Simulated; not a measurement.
# Palladium, simple cubic: HSE06 after PBE

How do the levels change when part of the exchange is made exact, and what does it cost? Spin polarisation is left out. The geometry was relaxed under PBE beforehand and is kept. Exact exchange is dear, so the k-mesh is coarse, and PBE is run on the same mesh for comparison.

Method: DFT, plane waves (420 eV) with PBE-made PAW files, scalar-relativistic; functionals as named at each step.

## Step 1: Starting point

It takes space group Pm-3m (No. 221, cubic). The conventional cell has a = 2.616 Å, b = 2.616 Å, c = 2.616 Å, α = 90.00°, β = 90.00°, γ = 90.00°. Around Pd (site symmetry m-3m) lie 6 Pd at 2.62 Å.

Coordinates:

```xyz
1
Lattice="2.6156 0.0000 0.0000 0.0000 2.6156 0.0000 0.0000 0.0000 2.6156" Properties=species:S:1:pos:R:3 pbc="T T T"
Pd    0.0000    0.0000    0.0000
```

## Step 2: PBE on the coarse mesh

The run with PBE.

Input file input.yaml:

```yaml
crystal:
  lattice:
    - [2.6156052862, 0.0, 0.0]
    - [0.0, 2.6156052862, 0.0]
    - [0.0, 0.0, 2.6156052862]
  atoms:
    - { symbol: Pd, position: [0.0, 0.0, 0.0] }
hamiltonian:
  xc: pbe
  pseudopotentials:
    kind: paw
    paw:
      Pd: "pseudopotentials/Pd.paw"
basis:
  ecutwfc: 420
  fft_grid_basis: typed
kpoints:
  mp_grid: { grid: [6, 6, 6], shift: [0, 0, 0] }
magnetization:
  spin_polarized: false
scf:
  occupations: { method: fermi_dirac, width: 0.1 }
output:
  write_density: true
  write_potential: true
  elf: true
  volumetric_format: npy
```

The run is started by

```console
dft run input.yaml --threads 4 --pin off --max-ram 8192MiB --backend cpu --events-out ev --progress --plain --runs-dir out
```

Log, cut to the lines that bear on the results:

```text
Warning: RAYON_NUM_THREADS=4 ignored (pool sized by the plan → 4); use --threads N
[...]
Pseudopotentials: kind: paw
Pseudopotential: Pd, paw, valence charge 18, recommended cutoff 420 eV (normal), <dir>
Functional definition: PBE
[...]
Crystal: 1 atoms, lattice volume = 17.894 Å³
Basis set: ecut = 420 eV, 365 PW (Γ)
Bands: 13, of which v1, the nominal top of the filled ones, is band 9 counted from 1 (8 counted from 0)
Symmetry: 48 space group operations
Space group: Pm-3m (ITA 221), of the structure as read, at distance tolerance 2.6e-5 Å
k-points: 20 of 216
[...]
SCF iter   1: F=—  HF=-6972.318254 eV  |F-HF|=—  |Δ(HF+E_count)|=         —  Δρ=7.39e-3  dr2=2.87e-3  ethr=1.77e-3  ⟨swp⟩=5.0  Hψ=1449  notcnv=0
[...]
SCF iter   6: F=-6972.317765 eV  HF=-6972.317765 eV  |F-HF|=4.60e-10  |Δ(HF+E_count)|=   8.94e-9  Δρ=4.50e-6  dr2=2.87e-9  ethr=2.31e-10  ⟨swp⟩=1.0  Hψ=603  notcnv=0
[...]
SCF converged after 6 iterations
Free energy (F): -6972.317765 eV
[...]
E sigma→0 (E₀):  -6972.292773 eV
Entropy (-TS):   -0.049985 eV (-49.985 meV/atom)
Fermi energy:    15.321898 eV
[...]
--- Band table (eV; the first three rows and the last of 20) ---
  k-point 0: bands = ["-68.4641", "-34.0025", "-34.0025", "-34.0025", "9.4959", "10.9731", "10.9731", "15.3945", "15.3945", "15.3945", "31.7527", "31.7527", "31.7527"]
[...]
```

Run time: 0.28 s. Hardware: 4 threads of Arm Neoverse V1, shared host; peak memory 0.25 GiB.

Density in a lattice plane of the grid's cell (edges 2.62 and 2.62 Å, at 0.000 of the third edge), which holds Pd.

Values in e/Å³, 12 rows by 12 columns:
```
12.91 11.82  8.32  3.87  1.26  0.49  0.33  0.49  1.26  3.87  8.32 11.82
 9.43  8.32  5.41  2.37  0.84  0.38  0.28  0.38  0.84  2.37  5.41  8.32
 4.57  3.87  2.37  1.09  0.49  0.27  0.21  0.27  0.49  1.09  2.37  3.87
 1.48  1.26  0.84  0.49  0.28  0.19  0.16  0.19  0.28  0.49  0.84  1.26
 0.54  0.49  0.38  0.27  0.19  0.14  0.13  0.14  0.19  0.27  0.38  0.49
 0.36  0.33  0.28  0.21  0.16  0.13  0.11  0.13  0.16  0.21  0.28  0.33
 0.54  0.49  0.38  0.27  0.19  0.14  0.13  0.14  0.19  0.27  0.38  0.49
 1.48  1.26  0.84  0.49  0.28  0.19  0.16  0.19  0.28  0.49  0.84  1.26
 4.57  3.87  2.37  1.09  0.49  0.27  0.21  0.27  0.49  1.09  2.37  3.87
 9.43  8.32  5.41  2.37  0.84  0.38  0.28  0.38  0.84  2.37  5.41  8.32
12.91 11.82  8.32  3.87  1.26  0.49  0.33  0.49  1.26  3.87  8.32 11.82
13.90 12.91  9.43  4.57  1.48  0.54  0.36  0.54  1.48  4.57  9.43 12.91
```
Columns run along the first of these edges and rows up along the second, over one cell in 12 and 12 even steps from the bottom left corner. Atoms in the plane (fractional): Pd at (0.00, 0.00).

ELF in the same plane.

Ten even steps from ' ' (0.15) to '@' (0.53):
```
--==++##%%@@%%##++--..........--++##%%@@%%##++==
++**##%%@@@@%%##==--..........--==##%%@@@@%%##**
##%%%%@@@@@@%%**==::..........::==**%%@@@@@@%%%%
%%@@@@@@@@%%##++--..............--++##%%@@@@@@@@
%%%%%%%%##**++--::..          ..::--++**##%%%%%%
####****++==--::..              ..::--==++****##
======----::....                  ....::----====
::::::::......                      ......::::::
............                          ..........
............                          ..........
............                          ..........
::::::::......                      ......::::::
======----::....                  ....::----====
####****++==--::..              ..::--==++****##
%%%%%%%%##**++--::..          ..::--++**##%%%%%%
%%@@@@@@@@%%##++--..............--++##%%@@@@@@@@
##%%%%@@@@@@%%**==::..........::==**%%@@@@@@%%%%
++**##%%@@@@%%##==--..........--==##%%@@@@%%##**
--==++##%%@@%%##++--..........--++##%%@@%%##++==
..--==**%%@@%%##++--::......::--++##%%@@%%**==--
```
Columns run along the first of these edges and rows up along the second, over one cell in 24 and 20 even steps from the bottom left corner. Atoms in the plane (fractional): Pd at (0.00, 0.00).

Both are smooth fields of the valence electrons: close to the nuclei they are not physical.

## Step 3: HSE06, coarse mesh

The run with HSE06.

input.yaml: that of step 2 with these lines changed.

```diff
@@ -8,3 +8,3 @@
 hamiltonian:
-  xc: pbe
+  xc: hse06
   pseudopotentials:
```

The run is started by

```console
dft run input.yaml --threads 4 --pin off --max-ram 8192MiB --backend cpu --events-out ev --progress --plain --runs-dir out
```

Log, cut to the lines that bear on the results:

```text
Warning: RAYON_NUM_THREADS=4 ignored (pool sized by the plan → 4); use --threads N
[...]
[... 2 set-up lines as earlier in the session ...]
Functional definition: HSE06
[...]
Crystal: 1 atoms, lattice volume = 17.894 Å³
Basis set: ecut = 420 eV, 365 PW (Γ)
Bands: 13, of which v1, the nominal top of the filled ones, is band 9 counted from 1 (8 counted from 0)
[... 2 set-up lines as earlier in the session ...]
k-points: 20 of 216
[...]
SCF iter   1: F=—  HF=-6972.317750 eV  |F-HF|=—  |Δ(HF+E_count)|=         —  Δρ=7.01e-3  dr2=1.59e-3  ethr=1.77e-3  ⟨swp⟩=8.3  Hψ=1187  notcnv=0
[...]
Frozen-core exchange: fock
[...]
SCF 2 stopped early in 8 iterations: F = -6974.701473 eV  dr2 = 1.83e-5
hybrid outer 1: dexx = +4.383e-2 eV, tail = 1.59e-4 eV
[...]
Frozen-core exchange: fock
[...]
hybrid outer 2: dexx = +3.097e-6 eV, tail = 1.62e-7 eV, Δε = 9.50e-3 eV (about 3.51e-4 eV left of the loop's levels)
hybrid SCF converged: 2 outer / 13 inner (+6 warm-up), last move |dexx| = 3.10e-6 eV, tail = 1.62e-7 eV
Stability not checked: this state was not tested for a lower state beside it, because the functional holds exact exchange (a hybrid, or Hartree-Fock), whose exchange loop this test does not read (fock_operator; see scf.lower_state_search)
Free energy (F): -6974.701896 eV
Frozen-core exchange: fock
[...]
E sigma→0 (E₀):  -6974.683264 eV
Entropy (-TS):   -0.037265 eV (-37.265 meV/atom)
Fermi energy:    14.706932 eV
[...]
--- Band table (eV; the first three rows and the last of 20) ---
  k-point 0: bands = ["-73.2867", "-37.4544", "-37.4544", "-37.4544", "8.7140", "9.7751", "9.7751", "14.2944", "14.2944", "14.2944", "32.6338"]
[...]
  guard bands above this table: 2 of the run's 13 bands. The solve was not asked for them (output.publish_guard_bands: true or output.eigenvalues: true publishes all)
```

Wall time 2.8 s (4 threads of Arm Neoverse V1, shared host); peak memory 0.6 GiB.

## Step 4: The functionals compared

| functional | gap on the mesh | Fermi energy (eV) | SCF cycles | exchange loops | CPU time |
| --- | --- | --- | --- | --- | --- |
| PBE | none (levels filled in part) | 15.322 | 6 | - | 0.63 s |
| HSE06 | none (levels filled in part) | 14.707 | 19 | 2 | 7.3 s |

## Step 5: Results

| quantity | value |
| --- | --- |
| PBE: gap | none (levels filled in part) |
| HSE06: gap | none (levels filled in part) |
| HSE06: SCF cycles, exchange loops | 19, 2 |
| HSE06: CPU time over that of PBE | 12 |

In words: Both PBE and HSE06 leave levels filled in part. The hybrid took 12 times as much CPU time as PBE on the same settings. HSE06 needed 2 outer loops of the exchange operator. Absolute energies differ from functional to functional, by eV per atom at times, and say nothing by themselves.
